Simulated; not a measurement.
**GeSe (SMILES [Ge-]#[Se+]) at SVWN5/aug-cc-pVTZ**

What is the electronic atomisation energy of GeSe at SVWN5/aug-cc-pVTZ? 

The results are computed with an electronic-structure code.

30 further runs of the same task are left out: 30 set aside as unsound or not needed.

**1. Starting point**

The species is GeSe (2 atoms), meant as a singlet with charge 0. As SMILES, `[Ge-]#[Se+]`. The bond length is the measured one.

Bond lengths: Ge1–Se2 2.135 Å.

**2. The energy at SVWN5/aug-cc-pVTZ**

run.yaml reads:

```yaml
crystal:
  periodic: [false, false, false]
  atoms:
    - {symbol: Ge, position_ang: [0.000000, 0.000000, 0.000000]}
    - {symbol: Se, position_ang: [0.000000, 0.000000, 2.134629]}
basis:
  gaussian: {orbitals: aug-cc-pVTZ}
hamiltonian: {xc: {name: SVWN5}}
accuracy: high
output: {orbitals: {seedname: orbitals}}
```

Launch:

```
$ dft run run.yaml --threads 1 --pin off --max-ram 3480MiB --events-out events.jsonl --progress --plain --runs-dir runs
```

Standard output:

```text
Warning: RAYON_NUM_THREADS=1 ignored (pool sized by the plan → 1); use --threads N
Functional definition: SVWN5
  name "SVWN5"
  exchange = slater_x
  correlation = vwn5_c
1490 factors; integrals over basis functions are off by at most 4.0e-9 eV
mean field evaluation 1: about -121691.3576 eV, gradient 2.6e1 eV
mean field evaluation 2: about -121669.9630 eV, gradient 8.0e1 eV
mean field evaluation 4: about -121692.8655 eV, gradient 6.2e0 eV
mean field evaluation 8: about -121692.9913 eV, gradient 7.4e-1 eV
mean field evaluation 16: about -121692.9932 eV, gradient 1.4e-5 eV
mean field -121692.99316311 eV, -4472.1350122708 hartree, gradient 1.1e-8 eV, S^2 0.000000; 0 other end points of the search recorded, 0 dependent functions left out
reference -121692.99316625 eV, -4472.1350123865 hartree; 33, 33 occupied and 85, 85 virtual orbitals, 1490 factors
Total energy: -121692.99316625 eV, -4472.1350123865 hartree
```

It took 6.3 s on 1 thread of Arm Neoverse V2, shared host; peak memory 0.23 GiB.

**3. The Ge atom**

in.yaml reads:

```yaml
crystal:
  periodic: [false, false, false]
  atoms:
    - {symbol: Ge, position_ang: [0.000000, 0.000000, 0.000000]}
basis:
  gaussian: {orbitals: aug-cc-pVTZ}
magnetization: {spin_polarized: true, initial_magnetization: 2}
hamiltonian: {xc: {name: SVWN5}}
accuracy: high
```

Launch:

```
$ dft run in.yaml --threads 1 --pin off --max-ram 3480MiB --events-out events.jsonl --progress --plain --runs-dir runs
```

Standard output:

```text
Warning: RAYON_NUM_THREADS=1 ignored (pool sized by the plan → 1); use --threads N
Functional definition: SVWN5
  name "SVWN5"
  exchange = slater_x
  correlation = vwn5_c
600 factors; integrals over basis functions are off by at most 4.3e-9 eV
mean field evaluation 1: about -56430.6586 eV, gradient 9.3e0 eV
mean field evaluation 2: about -56430.7218 eV, gradient 8.0e0 eV
mean field evaluation 4: about -56430.8623 eV, gradient 1.7e0 eV
mean field evaluation 8: about -56430.8268 eV, gradient 2.7e0 eV
mean field evaluation 16: about -56430.8865 eV, gradient 1.2e-7 eV
mean field evaluation 32: about -56430.8865 eV, gradient 5.6e-2 eV
mean field -56430.88651822 eV, -2073.7968293159 hartree, gradient 1.4e-8 eV, S^2 2.000948; 3 other end points of the search recorded, 0 dependent functions left out
reference -56430.88652186 eV, -2073.7968294498 hartree; 17, 15 occupied and 42, 44 virtual orbitals, 600 factors
Total energy: -56430.88652186 eV, -2073.7968294498 hartree
```

Run time: 3.3 s. Hardware: 1 thread of Arm Neoverse V2, shared host; peak memory 0.1 GiB.

**4. The Se atom**

job.yaml reads:

```yaml
crystal:
  periodic: [false, false, false]
  atoms:
    - {symbol: Se, position_ang: [0.000000, 0.000000, 0.000000]}
basis:
  gaussian:
    orbitals: aug-cc-pVTZ
total_charge: 0
magnetization:
  spin_polarized: true
  initial_magnetization: 2
hamiltonian:
  xc: {name: SVWN5}
accuracy: high
```

Run the same way, it converges to -2398.10522 Eh (log not shown).

**5. Outcome**

Level: SVWN5/aug-cc-pVTZ.

| quantity | value |
| --- | --- |
| molecule: total energy | -4472.13501 Eh |
| molecule: HOMO energy | -6.83 eV |
| molecule: LUMO energy | -3.39 eV |
| molecule: HOMO–LUMO gap | 3.44 eV |
| Ge atom: total energy | -2073.79683 Eh |
| Ge atom: ⟨S²⟩ | 2.001 |
| Se atom: total energy | -2398.10522 Eh |
| Se atom: ⟨S²⟩ | 2.002 |
| electronic atomisation energy | 6.339 eV |

**Reading.** Taking the molecule apart into free atoms costs 6.34 eV (612 kJ/mol), before zero-point energy and without spin-orbit coupling.
